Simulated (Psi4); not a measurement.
# A workflow on C2H4AlCl (SMILES C=[CH][AlH][Cl])

We compute a series of 15 runs (PBE-D3(BJ)/def2-SVP, UPBE-D3(BJ)/def2-SVP) of C2H4AlCl and its partners. 

Program for the calculation: Psi4 1.11.

## 1. The structure to begin with

The species is C2H4AlCl (8 atoms), meant as a singlet with charge 0. SMILES: `C=[CH][AlH][Cl]`. The coordinates come from a PBE0-D4/def2-TZVP relaxation. This is one conformer, not always the lowest.

Bond lengths: C1–C2 1.335 Å, C2–Al3 1.929 Å, Al3–Cl4 2.104 Å, C1–H5 1.088 Å, C1–H6 1.088 Å, C2–H7 1.090 Å, Al3–H8 1.576 Å. Angles: C1–C2–Al3 121.5°, C2–Al3–Cl4 116.6°, C1–C2–H7 117.1°, Al3–C2–H7 121.4°, C2–C1–H5 121.8°, C2–C1–H6 122.6°, C2–Al3–H8 125.7°, Cl4–Al3–H8 117.6°, H5–C1–H6 115.6°.

## 2. The energy at PBE-D3(BJ)/def2-SVP (density fitting) (run 1)

c2h4alcl.xyz reads:

```xyz
8
C2H4AlCl
C     -0.360500     1.303800    -0.310600
C      0.455600     0.478900     0.350300
Al     0.279600    -1.437300     0.212700
Cl    -1.264200    -2.156100    -1.022900
H     -1.156200     0.930300    -0.951000
H     -0.276800     2.387000    -0.246600
H      1.226800     0.936000     0.970800
H      1.187800    -2.499800     0.941600
```

calc.py reads:

```python
import psi4

psi4.set_memory('1600 MB')
psi4.set_num_threads(1)
psi4.core.set_output_file('psi4.out', False)

with open('c2h4alcl.xyz') as f:
    atoms = ''.join(f.readlines()[2:])
geom = psi4.geometry('0 1\n' + atoms + 'symmetry c1')

psi4.set_options({
    'basis': 'def2-SVP',
    'reference': 'rks',
})

result = psi4.energy("PBE-D3BJ", molecule=geom)
print(f'PBE-D3BJ energy: {result:.10f} Eh')
```

Started as:

```sh
$ python calc.py
```

psi4.out, cut to the lines that bear on the results:

```text
[...]
  Running in c1 symmetry.
[...]
  Nuclear repulsion =  172.957670444223368
[...]
  Multiplicity = 1
[...]
  Nalpha       = 23
  Nbeta        = 23
[...]
    Number of basis functions: 84
[...]
   @DF-RKS iter   1:  -780.20391478767624   -1.50425e-01   9.23976e-03 ADIIS/DIIS
[...]
   @DF-RKS iter  10:  -780.57186333773643   -9.19397e-09   2.66903e-07 DIIS
[...]
    Orbital Energies [Eh]
    ---------------------
    Doubly Occupied:
       1A   -100.621091     2A    -55.393180     3A     -9.914886
       4A     -9.892004     5A     -9.157479     6A     -6.983858
       7A     -6.979996     8A     -6.978932     9A     -3.949018
      10A     -2.559787    11A     -2.553837    12A     -2.549679
      13A     -0.727582    14A     -0.685995    15A     -0.509896
      16A     -0.420887    17A     -0.380446    18A     -0.353044
      19A     -0.302080    20A     -0.288348    21A     -0.282142
      22A     -0.260764    23A     -0.252740
[...]
  @DF-RKS Final Energy:  -780.57186333773643
   => Energetics <=
    Nuclear Repulsion Energy =            172.9576704442233677
    One-Electron Energy =               -1421.3472796623429986
    Two-Electron Energy =                 526.6013815447375919
    DFT Exchange-Correlation Energy =     -58.7775689158661336
    Empirical Dispersion Energy =          -0.0060667484882681
    VV10 Nonlocal Energy =                  0.0000000000000000
    Total Energy =                       -780.5718633377364313
[...]
 Multipole Moments:
 ------------------------------------------------------------------------------------
     Multipole            Electronic (a.u.)      Nuclear  (a.u.)        Total (a.u.)
 ------------------------------------------------------------------------------------
 L = 1.  Multiply by 2.5417464519 to convert [e a0] to [Debye]
 Dipole X            :         -2.2713406            2.5500808            0.2787402
 Dipole Y            :         -6.3220889            6.8795713            0.5574824
 Dipole Z            :         -1.7984356            2.0203277            0.2218921
 Magnitude           :                                                    0.6616032
[...]
```

The script printed:

```text
PBE-D3BJ energy: -780.5718633377 Eh
```

Run time: 7.2 s. Hardware: 1 thread of Intel Xeon 6975P-C (Granite Rapids), shared host; peak memory 0.57 GiB.

## 3. The distorted shape: a single-point energy at PBE-D3(BJ)/def2-SVP (density fitting) (run 2)

run.py reads:

```python
import psi4

psi4.set_memory('1600 MB')
psi4.set_num_threads(1)
psi4.core.set_output_file('psi4.out', False)

m = psi4.geometry("""
C     -0.90681154     2.35794546    -0.76849114
C      0.63539395     0.79911038     0.48042885
Al     0.30280216    -2.82198282     0.22040254
Cl    -2.61455704    -4.18031796    -2.11454306
H     -2.18490135     1.75801221    -1.79712954
H     -0.74864146     4.40489679    -0.64754867
H      2.09275074     1.66290419     1.65300391
H      2.01905142    -4.82981683     1.59782391
units au
symmetry c1
""")

psi4.set_options(dict(basis='def2-SVP'))

e_tot, wfn = psi4.energy("pbe-d3(bj)", molecule=m, return_wfn=True)
print(f'pbe-d3(bj) energy: {e_tot:.10f} Eh')
for k, v in sorted(psi4.core.scalar_variables().items()):
    print(f'{k:45s} {v:18.10f}')
```

Started as:

```sh
$ python run.py
```

psi4.out, cut to the lines that bear on the results:

```text
[...]
  Running in c1 symmetry.
[...]
  Nuclear repulsion =  173.583609118029017
[...]
  Multiplicity = 1
[...]
  Nalpha       = 23
  Nbeta        = 23
[...]
    Number of basis functions: 84
[...]
   @DF-RKS iter   1:  -780.17375511714579   -1.11827e-01   9.22462e-03 ADIIS/DIIS
[...]
   @DF-RKS iter  10:  -780.54358845334491   -8.98467e-09   2.45826e-07 DIIS
[...]
    Orbital Energies [Eh]
    ---------------------
    Doubly Occupied:
       1A   -100.620899     2A    -55.392878     3A     -9.900164
       4A     -9.891725     5A     -9.157295     6A     -6.983669
       7A     -6.979820     8A     -6.978741     9A     -3.948757
      10A     -2.559535    11A     -2.553582    12A     -2.549399
      13A     -0.727507    14A     -0.693047    15A     -0.525801
      16A     -0.425754    17A     -0.381714    18A     -0.359558
      19A     -0.301805    20A     -0.288265    21A     -0.284432
      22A     -0.261011    23A     -0.252589
[...]
  @DF-RKS Final Energy:  -780.54358845334491
   => Energetics <=
    Nuclear Repulsion Energy =            173.5836091180290168
    One-Electron Energy =               -1422.4574206376348684
    Two-Electron Energy =                 527.1780599149841464
    DFT Exchange-Correlation Energy =     -58.8417653714274920
    Empirical Dispersion Energy =          -0.0060714772957001
    VV10 Nonlocal Energy =                  0.0000000000000000
    Total Energy =                       -780.5435884533449098
[...]
 Multipole Moments:
 ------------------------------------------------------------------------------------
     Multipole            Electronic (a.u.)      Nuclear  (a.u.)        Total (a.u.)
 ------------------------------------------------------------------------------------
 L = 1.  Multiply by 2.5417464519 to convert [e a0] to [Debye]
 Dipole X            :         -2.3875246            2.6594314            0.2719068
 Dipole Y            :         -6.3700380            6.9309000            0.5608620
 Dipole Z            :         -1.8919717            2.1083366            0.2163649
 Magnitude           :                                                    0.6597827
[...]
```

The script printed:

```text
pbe-d3(bj) energy: -780.5435884533 Eh
CURRENT ENERGY                                   -780.5435884533
CURRENT REFERENCE ENERGY                         -780.5435884533
DD SOLVATION ENERGY                                 0.0000000000
DFT FUNCTIONAL TOTAL ENERGY                      -780.5375169760
DFT TOTAL ENERGY                                 -780.5435884533
DFT VV10 ENERGY                                     0.0000000000
DFT XC ENERGY                                     -58.8417653714
DISPERSION CORRECTION ENERGY                       -0.0060714773
GRID ELECTRONS ALPHA                               23.0000133468
GRID ELECTRONS BETA                                23.0000133468
GRID ELECTRONS TOTAL                               46.0000266936
NUCLEAR REPULSION ENERGY                          173.5836091180
ONE-ELECTRON ENERGY                             -1422.4574206376
PBE-D3(BJ) DISPERSION CORRECTION ENERGY            -0.0060714773
PCM POLARIZATION ENERGY                             0.0000000000
PE ENERGY                                           0.0000000000
SCF ITERATION ENERGY                             -780.5435884533
SCF ITERATIONS                                     10.0000000000
SCF TOTAL ENERGY                                 -780.5435884533
TWO-ELECTRON ENERGY                               527.1780599150
XC GRID RADIAL POINTS                              75.0000000000
XC GRID SPHERICAL POINTS                          302.0000000000
XC GRID TOTAL POINTS                           172842.0000000000
```

Wall time 8.7 s (1 thread of Intel Xeon 6975P-C (Granite Rapids), shared host); peak memory 0.56 GiB.

Runs 3 to 14 aren't shown in full; the table further down has their settings and results.

[end of part 1 of 2]
